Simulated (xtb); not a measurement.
# CH5AlClN (SMILES [CH3][Al]([NH2])[Cl]): GFN0-xTB

What is the vertical singlet–triplet gap of CH5AlClN at GFN0-xTB? 

Program for the calculation: xtb 6.7.1.

19 further runs of the same task are left out: 19 set aside as unsound or not needed.

**1. Starting point**

The species is CH5AlClN (9 atoms), meant as a singlet with charge 0. As SMILES, `[CH3][Al]([NH2])[Cl]`. The coordinates come from a PBE0-D4/def2-TZVP relaxation.

Bond lengths: C1–Al2 1.937 Å, Al2–N3 1.760 Å, Al2–Cl4 2.107 Å, C1–H5 1.094 Å, C1–H6 1.093 Å, C1–H7 1.094 Å, N3–H8 1.007 Å, N3–H9 1.007 Å. Some angles: C1–Al2–N3 123.8°, C1–Al2–Cl4 120.5°, N3–Al2–Cl4 115.7°, Al2–C1–H5 110.8°, Al2–C1–H6 112.1°, Al2–C1–H7 110.8°, Al2–N3–H8 124.5°, Al2–N3–H9 124.9°, H5–C1–H6 108.0°, H5–C1–H7 106.8°.

**2. Energy and forces at GFN0-xTB**

File coord:

```
$coord angs
    -0.2059000     1.3612000    -0.6096000  C
    -0.1891000    -0.5384000    -0.2327000  Al
     0.5856000    -1.2497000     1.1783000  N
    -1.1310000    -1.8967000    -1.5390000  Cl
     0.2722000     1.5712000    -1.5706000  H
     0.3137000     1.9376000     0.1596000  H
    -1.2314000     1.7351000    -0.6782000  H
     0.6010000    -2.2351000     1.3848000  H
     1.0736000    -0.7315000     1.8903000  H
$end
```

Started as:

```sh
$ xtb coord --grad --gfn 0 -c 0 | tee xtb.out
```

Log:

```text
* xtb version 6.7.1
[...]
          :  # basis functions                  38          :
[...]
          :  # electrons                        24          :
[...]
 Zeroth order Hamiltonian       ...        0 min,  0.000 sec ( 11.054%)
[...]
         ::                     SUMMARY                     ::
         :::::::::::::::::::::::::::::::::::::::::::::::::::::
         :: total energy             -13.435369097904 Eh    ::
         :: gradient norm              0.019199366534 Eh/a0 ::
         :: HOMO-LUMO gap              4.843426330928 eV    ::
         ::.................................................::
         :: H0 energy                -13.427328682453 Eh    ::
         :: repulsion energy           0.129087522489 Eh    ::
         :: electrostat energy        -0.135180918319 Eh    ::
         :: -> Gsolv                   0.000000000000 Eh    ::
         ::    -> Gsasa                0.000000000000 Eh    ::
         ::    -> Gshift               0.000000000000 Eh    ::
         :: dispersion energy         -0.001947019621 Eh    ::
         :: short-range corr.         -0.000000000000 Eh    ::
         :: add. restraining           0.000000000000 Eh    ::
         :: total charge               0.000000000000 e     ::
         :::::::::::::::::::::::::::::::::::::::::::::::::::::
[...]
        12        2.0000           -0.4326078             -11.7719 (HOMO)
        13                         -0.2546151              -6.9284 (LUMO)
[...]
     #   Z          covCN         q      C6AA      α(0)
     1   6 C        3.615    -0.498    36.418     8.798
     2  13 Al       2.397     0.463   141.320    23.675
     3   7 N        2.505    -1.153    59.412    11.537
     4  17 Cl       0.767    -0.215   103.765    15.570
     5   1 H        0.924     0.177     1.224     1.730
     6   1 H        0.924     0.183     1.190     1.706
     7   1 H        0.924     0.177     1.224     1.730
     8   1 H        0.862     0.441     0.411     1.004
     9   1 H        0.862     0.426     0.434     1.032
[...]
     #   Z sym  total        # sym  WBO       # sym  WBO       # sym  WBO
 ---------------------------------------------------------------------------
     1   6 C    3.786 --     6 H    0.933     7 H    0.925     5 H    0.925
                             2 Al   0.913
     2  13 Al   2.881 --     1 C    0.913     3 N    0.892     4 Cl   0.882
     3   7 N    2.872 --     8 H    0.954     9 H    0.953     2 Al   0.892
     4  17 Cl   0.966 --     2 Al   0.882
     5   1 H    0.983 --     1 C    0.925
     6   1 H    0.983 --     1 C    0.933
     7   1 H    0.983 --     1 C    0.925
     8   1 H    0.972 --     3 N    0.954
     9   1 H    0.971 --     3 N    0.953
 ---------------------------------------------------------------------------
[...]
          | TOTAL ENERGY              -13.435369097904 Eh   |
          | GRADIENT NORM               0.019199366534 Eh/α |
          | HOMO-LUMO GAP               4.843426330928 eV   |
           -------------------------------------------------
[...]
```

Standard error:

```text
normal termination of xtb
```

Run time: 0.038 s. Hardware: 1 thread of Intel Xeon Platinum 8259CL at 2.50GHz (Skylake/Cascade Lake), shared host.

**3. The triplet at the same level**

File input.xyz:

```xyz
9

C     -0.205900     1.361200    -0.609600
Al    -0.189100    -0.538400    -0.232700
N      0.585600    -1.249700     1.178300
Cl    -1.131000    -1.896700    -1.539000
H      0.272200     1.571200    -1.570600
H      0.313700     1.937600     0.159600
H     -1.231400     1.735100    -0.678200
H      0.601000    -2.235100     1.384800
H      1.073600    -0.731500     1.890300
```

Started as:

```sh
$ xtb -u 2 --gfn 0 --grad --json -- input.xyz | tee out.txt
```

Log:

```text
* xtb version 6.7.1
[...]
          :  # basis functions                  38          :
[...]
          :  # electrons                        24          :
[...]
 Zeroth order Hamiltonian       ...        0 min,  0.000 sec ( 12.563%)
[...]
         ::                     SUMMARY                     ::
         :::::::::::::::::::::::::::::::::::::::::::::::::::::
         :: total energy             -13.257376806562 Eh    ::
         :: gradient norm              0.098573150751 Eh/a0 ::
         :: HOMO-LUMO gap              1.901202614904 eV    ::
         ::.................................................::
         :: H0 energy                -13.249336391111 Eh    ::
         :: repulsion energy           0.129087522489 Eh    ::
         :: electrostat energy        -0.135180918319 Eh    ::
         :: -> Gsolv                   0.000000000000 Eh    ::
         ::    -> Gsasa                0.000000000000 Eh    ::
         ::    -> Gshift               0.000000000000 Eh    ::
         :: dispersion energy         -0.001947019621 Eh    ::
         :: short-range corr.         -0.000000000000 Eh    ::
         :: add. restraining           0.000000000000 Eh    ::
         :: total charge               0.000000000000 e     ::
         :::::::::::::::::::::::::::::::::::::::::::::::::::::
[...]
        13        1.0000           -0.2546151              -6.9284 (HOMO)
        14                         -0.1847472              -5.0272 (LUMO)
[...]
     #   Z          covCN         q      C6AA      α(0)
     1   6 C        3.615    -0.498    36.418     8.798
     2  13 Al       2.397     0.463   141.320    23.675
     3   7 N        2.505    -1.153    59.412    11.537
     4  17 Cl       0.767    -0.215   103.765    15.570
     5   1 H        0.924     0.177     1.224     1.730
     6   1 H        0.924     0.183     1.190     1.706
     7   1 H        0.924     0.177     1.224     1.730
     8   1 H        0.862     0.441     0.411     1.004
     9   1 H        0.862     0.426     0.434     1.032
[...]
     #   Z sym  total        # sym  WBO       # sym  WBO       # sym  WBO
 ---------------------------------------------------------------------------
     1   6 C    3.396 --     6 H    0.928     7 H    0.923     5 H    0.922
                             2 Al   0.476     4 Cl   0.130
     2  13 Al   2.451 --     4 Cl   0.909     3 N    0.849     1 C    0.476
     3   7 N    2.811 --     9 H    0.955     8 H    0.948     2 Al   0.849
     4  17 Cl   1.098 --     2 Al   0.909     1 C    0.130
     5   1 H    0.987 --     1 C    0.922
     6   1 H    0.984 --     1 C    0.928
     7   1 H    0.987 --     1 C    0.923
     8   1 H    0.973 --     3 N    0.948
     9   1 H    0.979 --     3 N    0.955
 ---------------------------------------------------------------------------
[...]
          | TOTAL ENERGY              -13.257376806562 Eh   |
          | GRADIENT NORM               0.098573150751 Eh/α |
          | HOMO-LUMO GAP               1.901202614904 eV   |
           -------------------------------------------------
[...]
```

Standard error:

```text
normal termination of xtb
```

Run time: 0.038 s. Hardware: 1 thread of Intel Xeon Platinum 8259CL at 2.50GHz (Skylake/Cascade Lake), shared host.

**4. Results**

Level: GFN0-xTB.

| quantity | value |
| --- | --- |
| singlet: total energy | -13.43537 Eh |
| singlet: dipole moment | 2.37 D |
| singlet: HOMO energy | -11.77 eV |
| singlet: LUMO energy | -6.93 eV |
| singlet: HOMO–LUMO gap | 4.84 eV |
| singlet: dispersion energy | -5.11 kJ/mol |
| singlet: largest force on an atom | 0.853 eV/Å |
| singlet: mean polarisability (D4 model) | 66.8 bohr³ |
| triplet: total energy | -13.25738 Eh |
| triplet: dipole moment | 5.91 D |
| triplet: HOMO energy (partly filled) | -6.93 eV |
| triplet: LUMO energy | -5.03 eV |
| triplet: dispersion energy | -5.11 kJ/mol |
| triplet: largest force on an atom | 4.114 eV/Å |
| triplet: mean polarisability (D4 model) | 66.8 bohr³ |
| vertical energy of the triplet above the singlet | 4.843 eV |

The method runs without spin polarisation, so open shells lack the exchange term that lowers high spin: such gaps come out too high and can have the wrong sign. The largest force (singlet) is 0.85 eV/Å: the shape isn't a stationary point for this species at this level. At this shape the triplet lies 4.84 eV (112 kcal/mol) above the singlet.
